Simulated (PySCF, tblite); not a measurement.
**C₄H₄F₂Se: geometry, infrared bands and NMR shifts**

Wanted: the infrared bands and NMR shifts of C₄H₄F₂Se (`FCC1=C(F)C[Se]1`), by calculation.

The runs use tblite 0.8.0 and PySCF 2.14.0, with density-fitted response routines of our own; the level of theory stands in each step. All values are computed, except where a source is named. Atoms count from 0, in the outputs and in this text.

**1. The molecule as given**

11 atoms, charge 0, multiplicity 1; geometry from: force field or distance geometry start.

Bonds of the start (Å): F0–C1 1.39, C1–C2 1.50, C2–C3 1.37, C3–F4 1.37, C3–C5 1.48, C5–Se6 1.82, Se6–C2 1.95, C1–H7 1.10, C1–H8 1.09, C5–H9 1.11, C5–H10 1.11.

**2. Relaxing the molecule with GFN2-xTB**

What the job is given:

```
{"job": {"kind": "relax", "xc": "GFN2-xTB", "basis": "xTB"}, "charge": 0, "multiplicity": 1}
F     -2.251900    -0.267600     1.161500
C     -1.820200    -0.059600    -0.140200
C     -0.333500     0.168400    -0.118700
C      0.723300    -0.609400     0.284800
F      0.790100    -1.863300     0.838700
C      1.771300     0.379100    -0.057400
Se     0.712000     1.702900    -0.707800
H     -2.038400    -0.955300    -0.739400
H     -2.326000     0.814400    -0.562400
H      2.453300    -0.016100    -0.833500
H      2.325400     0.709200     0.848400
```

Launch:

```bash
$ OMP_NUM_THREADS=1 python probes_run.py task.json out
```

The driver reads the jobs from task.json and runs them one after another.

Output:

```text
step      E/eV     max force
  0    -630.38511    4.753
  1    -630.75286    1.369
  2    -630.86235    0.811
  3    -630.91238    0.613
  4    -630.93211    0.608
  5    -630.95616    0.375
  6    -630.96692    0.423
  7    -630.97463    0.296
  8    -630.97849    0.196
  9    -630.98047    0.149
 10    -630.98149    0.108
 11    -630.98215    0.079
 12    -630.98249    0.052
 13    -630.98271    0.044
 14    -630.98287    0.032
 15    -630.98298    0.037
 16    -630.98305    0.027
 17    -630.98313    0.036
 18    -630.98323    0.040
 19    -630.98336    0.034
 20    -630.98347    0.037
 21    -630.98356    0.028
 22    -630.98363    0.029
 23    -630.98371    0.025
 24    -630.98379    0.028
 25    -630.98387    0.026
 26    -630.98394    0.024
 27    -630.98399    0.019
 28    -630.98403    0.019
 29    -630.98406    0.018
 30    -630.98410    0.018
 31    -630.98415    0.023
 32    -630.98423    0.027
 33    -630.98434    0.036
 34    -630.98450    0.040
 35    -630.98472    0.048
 36    -630.98500    0.045
 37    -630.98534    0.060
 38    -630.98580    0.064
 39    -630.98639    0.062
 40    -630.98720    0.090
 41    -630.98815    0.086
 42    -630.98901    0.089
 43    -630.98872    0.116
 44    -630.99008    0.095
 45    -630.99046    0.050
 46    -630.99098    0.045
 47    -630.99159    0.067
 48    -630.99226    0.055
 49    -630.99292    0.097
 50    -630.99463    0.072
 51    -630.99490    0.198
 52    -630.99865    0.063
 53    -630.99853    0.200
 54    -631.00074    0.132
 55    -631.00178    0.081
 56    -631.00208    0.185
 57    -631.00319    0.084
 58    -631.00410    0.095
 59    -631.00589    0.064
 60    -631.00633    0.116
 61    -631.00704    0.088
 62    -631.00776    0.070
 63    -631.00876    0.093
 64    -631.00920    0.060
 65    -631.00943    0.035
 66    -631.00953    0.031
 67    -631.00964    0.029
 68    -631.00977    0.030
 69    -631.00985    0.024
 70    -631.00989    0.025
 71    -631.00993    0.027
 72    -631.00998    0.025
 73    -631.01003    0.016
 74    -631.01006    0.014
 75    -631.01007    0.015
 76    -631.01008    0.014
 77    -631.01010    0.014
 78    -631.01014    0.021
 79    -631.01018    0.020
 80    -631.01022    0.014
 81    -631.01024    0.014
 82    -631.01027    0.016
 83    -631.01032    0.022
 84    -631.01041    0.029
 85    -631.01057    0.031
 86    -631.01081    0.032
 87    -631.00042    0.569
 88    -631.01097    0.025
 89    -631.01103    0.020
 90    -631.01118    0.014
 91    -631.01124    0.021
 92    -631.01133    0.043
 93    -631.01139    0.014
 94    -631.01149    0.018
 95    -631.01023    0.243
 96    -631.01166    0.029
 97    -631.01176    0.010
```

Along the way: (not every step is listed) (the energy doesn't fall at every step)

```csv
step,energy from step 0 (eV),largest force (eV/Å)
0,0.0000,4.7528
1,-0.3678,1.3688
2,-0.4772,0.8113
3,-0.5273,0.6128
4,-0.5470,0.6080
5,-0.5710,0.3749
6,-0.5818,0.4229
7,-0.5895,0.2956
8,-0.5934,0.1963
16,-0.5979,0.0267
24,-0.5987,0.0284
32,-0.5991,0.0266
40,-0.6021,0.0902
48,-0.6071,0.0547
56,-0.6170,0.1853
64,-0.6241,0.0598
72,-0.6249,0.0248
80,-0.6251,0.0141
88,-0.6259,0.0248
92,-0.6262,0.0434
93,-0.6263,0.0136
94,-0.6264,0.0177
95,-0.6251,0.2431
96,-0.6265,0.0293
97,-0.6266,0.0099
```

Distances of close pairs at the start and the end, largest changes first:

```csv
bond,before (Å),after (Å),change (Å)
C5–Se6,1.816,1.996,+0.180
C2–C3,1.373,1.331,-0.042
C3–F4,1.372,1.341,-0.031
C5–H10,1.112,1.089,-0.023
C1–C2,1.504,1.483,-0.021
C5–H9,1.106,1.088,-0.018
C2–Se6,1.948,1.932,-0.016
F0–C1,1.387,1.372,-0.015
```

The end geometry stands in the next job.

**3. Harmonic vibrations with GFN2-xTB**

What the job is given:

```
{"job": {"kind": "ir", "xc": "GFN2-xTB", "basis": "xTB"}, "charge": 0, "multiplicity": 1}
F     -2.501966     0.829165     0.663328
C     -1.829937    -0.121081    -0.062695
C     -0.371956     0.148552    -0.022261
C      0.726736    -0.601828     0.009311
F      0.843430    -1.937651     0.002624
C      1.875466     0.347657     0.025569
Se     0.554432     1.844040    -0.003885
H     -2.060827    -1.099021     0.375497
H     -2.219879    -0.064046    -1.087630
H      2.511156     0.322820    -0.857300
H      2.478770     0.334063     0.931479
```

Output:

```text
mode    cm-1     km/mol
  1     -19.7      5.04
  2     117.7      4.24
  3     177.5     11.87
  4     227.8      0.72
  5     290.6      2.60
  6     392.1      4.86
  7     400.1      7.61
  8     492.4      9.65
  9     578.4      8.91
 10     624.3      5.43
 11     770.0      6.95
 12     864.5     51.92
 13     969.2     39.58
 14     994.3      5.38
 15    1024.6     60.86
 16    1064.3     15.63
 17    1131.0      7.44
 18    1186.6     10.95
 19    1249.5    123.68
 20    1294.2     21.04
 21    1392.0     10.43
 22    1414.7      2.52
 23    1723.3     51.60
 24    2907.9     14.07
 25    2934.3     13.90
 26    2993.0      4.39
 27    2996.6      5.80
```

The strongest bands and the atoms that carry them (share of the mass-weighted mode):

| cm⁻¹ | km/mol | atoms |
| --- | --- | --- |
| 864 | 51.9 | C2 29 %, F4 19 %, C1 16 %, C5 16 % |
| 969 | 39.6 | C1 20 %, H8 17 %, H7 17 %, C2 13 % |
| 1025 | 60.9 | C1 52 %, F0 36 % |
| 1064 | 15.6 | H10 38 %, H9 36 %, C5 18 % |
| 1250 | 123.7 | C3 63 %, C5 15 % |
| 1294 | 21.0 | H8 41 %, H7 33 %, C1 21 % |
| 1723 | 51.6 | C2 50 %, C3 47 % |
| 2908 | 14.1 | H8 92 % |

**4. Nuclear shieldings: PBE0/pcSseg-1**

Settings changed since step 3:

```diff
@@ -1,2 +1,2 @@
-{"job": {"kind": "ir", "xc": "GFN2-xTB", "basis": "xTB"}, "charge": 0, "multiplicity": 1}
+{"job": {"kind": "nmr", "xc": "PBE0", "basis": "pcSseg-1"}, "charge": 0, "multiplicity": 1}
 F     -2.501966     0.829165     0.663328
```

Method: GIAO PBE0/pcSseg-1 NMR shielding, non-relativistic, gas phase.

Output:

```text
coarse grid: 48544 points
cycle   1  E = -2754.9997265231  dE =  5.024e-02  |g| = 8.681e-01  |ddm| = 3.347e+00
cycle   2  E = -2754.9591197820  dE =  4.061e-02  |g| = 8.912e-01  |ddm| = 1.067e+00
cycle   3  E = -2755.0577664849  dE = -9.865e-02  |g| = 2.014e-01  |ddm| = 7.669e-01
cycle   4  E = -2755.0635442640  dE = -5.778e-03  |g| = 4.970e-02  |ddm| = 1.534e-01
cycle   5  E = -2755.0638398202  dE = -2.956e-04  |g| = 1.551e-02  |ddm| = 5.319e-02
cycle   6  E = -2755.0639048848  dE = -6.506e-05  |g| = 3.568e-03  |ddm| = 1.975e-02
cycle   7  E = -2755.0639072563  dE = -2.372e-06  |g| = 1.723e-03  |ddm| = 4.410e-03
final grid: 102608 points
cycle   8  E = -2755.0639023885  dE =  1.751e-06  |g| = 3.245e-03  |ddm| = 4.263e-03
cycle   9  E = -2755.0638956817  dE =  6.707e-06  |g| = 6.205e-03  |ddm| = 7.948e-03
cycle  10  E = -2755.0639048665  dE = -9.185e-06  |g| = 2.987e-04  |ddm| = 5.308e-03
cycle  11  E = -2755.0639048899  dE = -2.344e-08  |g| = 2.997e-05  |ddm| = 3.146e-04
cycle  12  E = -2755.0639048901  dE = -1.410e-10  |g| = 1.084e-05  |ddm| = 3.112e-05
converged SCF energy = -2755.0639048901

GIAO shielding tensors (ppm)
atom      isotropic    diamagn.    paramagn.     s11        s22        s33       span
  0 F      421.909     469.717     -47.808    393.383    409.277    463.069     69.686
  1 C      107.164     238.039    -130.876     78.639     87.229    155.623     76.984
  2 C       53.941     260.811    -206.870    -24.328     91.287     94.864    119.192
  3 C       48.159     247.832    -199.673    -20.917     78.321     87.074    107.990
  4 F      241.436     473.854    -232.418    115.563    271.430    337.315    221.752
  5 C      149.900     252.987    -103.087    137.967    141.606    170.127     32.160
  6 Se    1456.283    2996.593   -1540.310    502.992   1924.475   1941.382   1438.390
  7 H       25.815      27.143      -1.328     21.374     26.934     29.138      7.764
  8 H       26.337      26.695      -0.358     21.916     26.702     30.393      8.478
  9 H       27.914      28.732      -0.818     23.105     25.809     34.827     11.722
 10 H       27.963      28.726      -0.763     23.171     25.608     35.111     11.940
```

Run time: 42 s. Hardware: 1 thread of Arm Neoverse N1, shared host; peak memory 0.79 GiB.

Shifts follow as δ = σ(reference) − σ, with reference shieldings (ppm) from runs at the same level and on the same kind of geometry: ¹H TMS 31.72, ¹³C TMS 186.9, ¹⁹F CFCl3 170.9, ⁷⁷Se Me2Se 1758. The references are single molecules in the gas phase, so shifts against H2O, NH3, PH3, H3PO4 or CFCl3 are not on the usual liquid scales and can be off by tens of ppm. Atoms listed in one row are averaged.

| atoms | environment | σ (ppm) | δ (ppm) |
| --- | --- | --- | --- |
| C3 | fully substituted alkene carbon | 48.2 | 138.8 |
| C2 | fully substituted alkene carbon | 53.9 | 133.0 |
| C1 | allylic sp3 CH2 bonded to F | 107.2 | 79.8 |
| C5 | allylic sp3 CH2 bonded to Se | 149.9 | 37.0 |
| H7, H8 | hydrogen on an allylic sp3 CH2 bonded to F | 26.08 | 5.64 |
| H9, H10 | hydrogen on an allylic sp3 CH2 bonded to Se | 27.94 | 3.78 |
| F4 | vinylic fluorine | 241.4 | -70.5 |
| F0 | fluorine on an sp3 carbon | 421.9 | -251.0 |
| Se6 | selenium bonded to 2 C, in a 4-membered ring | 1456 | 302 |

Charges from the same density, by scheme (e):

```csv
atoms,Mulliken,IAO,Hirshfeld,ESP fit
F0,-0.33,-0.32,-0.12,-0.22
C1,0.31,0.03,0.02,0.24
C2,-0.41,-0.19,-0.06,-0.26
C3,0.28,0.26,0.06,0.23
F4,-0.26,-0.26,-0.09,-0.14
C5,-0.21,-0.38,-0.09,-0.37
Se6,0.01,0.19,0.06,0.01
```

Mayer bond orders: F0–C1 0.90, C1–C2 1.02, C2–C3 1.64, C3–F4 0.99, C3–C5 1.05, C5–Se6 1.00, Se6–C2 1.01.

Ring of atoms C2, C3, C5, Se6: NICS(0) -12.6, NICS(1) -3.7, NICS(1)zz -2.3 ppm (means of both faces).

The fields below are evaluated on a grid from the run's orbitals.

Frontier orbitals at PBE0/pcSseg-1, with the share of their density that lies nearest to each atom:

```
orbital  energy (eV)                     lies on
   HOMO        -6.22   Se6 64 %; C3 17 %; C2 9 %
   LUMO        -0.80  Se6 56 %; C5 16 %; C2 13 %
```

ELF in a plane through or near 6 of the atoms.

Ten even steps from '0' (0.00) to '9' (0.98):
```
0000000000000000000000000000
0000000000000000000000000000
0000000001234320000000000000
0000000012677752000000000000
0000000024766773100000000000
0000000035256244100232100000
0000000145266334102566410000
0000001267522375202577520000
0000014534733775754554310000
0000026644733534883242000000
0000025635943853871253000000
0000002347846684448986100000
0000000000377310039999300000
0000000002765740018997100000
0000000025864872002541000000
0000000013677641000000000000
0000000000122210000000000000
0000000000000000000000000000
0000000000000000000000000000
0000000000000000000000000000
```
The map spans 10.2 Å across and 9.2 Å up, centred on the molecule. Atoms in the plane (x, y in Å): C1 (1.8, 0.0), C2 (0.4, 0.2), C3 (-0.7, -0.6), F4 (-0.7, -2.0), C5 (-1.9, 0.2), Se6 (-0.7, 1.8).

On the surface of density 0.002 e/bohr³ the electrostatic potential runs from -1.00 V near F0 to 1.14 V near H9.

**5. Outcome**

| quantity | value |
| --- | --- |
| strongest single infrared mode (GFN2-xTB) | 1250 cm⁻¹, 124 km/mol |
| zero-point energy (GFN2-xTB) | 43.2 kcal/mol |
| ¹³C shifts against TMS (PBE0/pcSseg-1) | 138.8, 133.0, 79.8, 37.0 ppm |
| ¹H shifts against TMS (PBE0/pcSseg-1, means over atoms taken as alike) | 5.64, 3.78 ppm |
| ¹⁹F shifts against CFCl3 (PBE0/pcSseg-1) | -70.5, -251.0 ppm |
| ⁷⁷Se shifts against Me2Se (PBE0/pcSseg-1) | 302 ppm |
| surface potential, least and greatest | -1.00 V and 1.14 V |

In words: Relaxing lowered the energy by 0.627 eV in 97 steps; the close pair that moved most is C5–Se6, from 1.816 to 1.996 Å. The lowest mode is slightly imaginary (20i cm⁻¹), a soft motion within the noise of the Hessian, so the minimum is not strictly shown. The strongest single mode, at 1250 cm⁻¹, moves mainly C3. Unscaled tight-binding wavenumbers are off by several per cent, some by more. Its intensities can rank the bands wrongly. The most deshielded hydrogen is H7, H8 (mean) (hydrogen on an allylic sp3 CH2 bonded to F), at 5.64 ppm: its carbon carries F, hence the downfield position. At PBE0/pcSseg-1: Shielding is most anisotropic at Se6 (span 1438 ppm, paramagnetic term -1540 ppm). By nearest atom (PBE0/pcSseg-1), the HOMO sits on Se6 64 %; C3 17 % and the LUMO on Se6 56 %; C5 16 %. Spin-orbit coupling is left out, which matters for shieldings and couplings at and beside the heavy atoms.
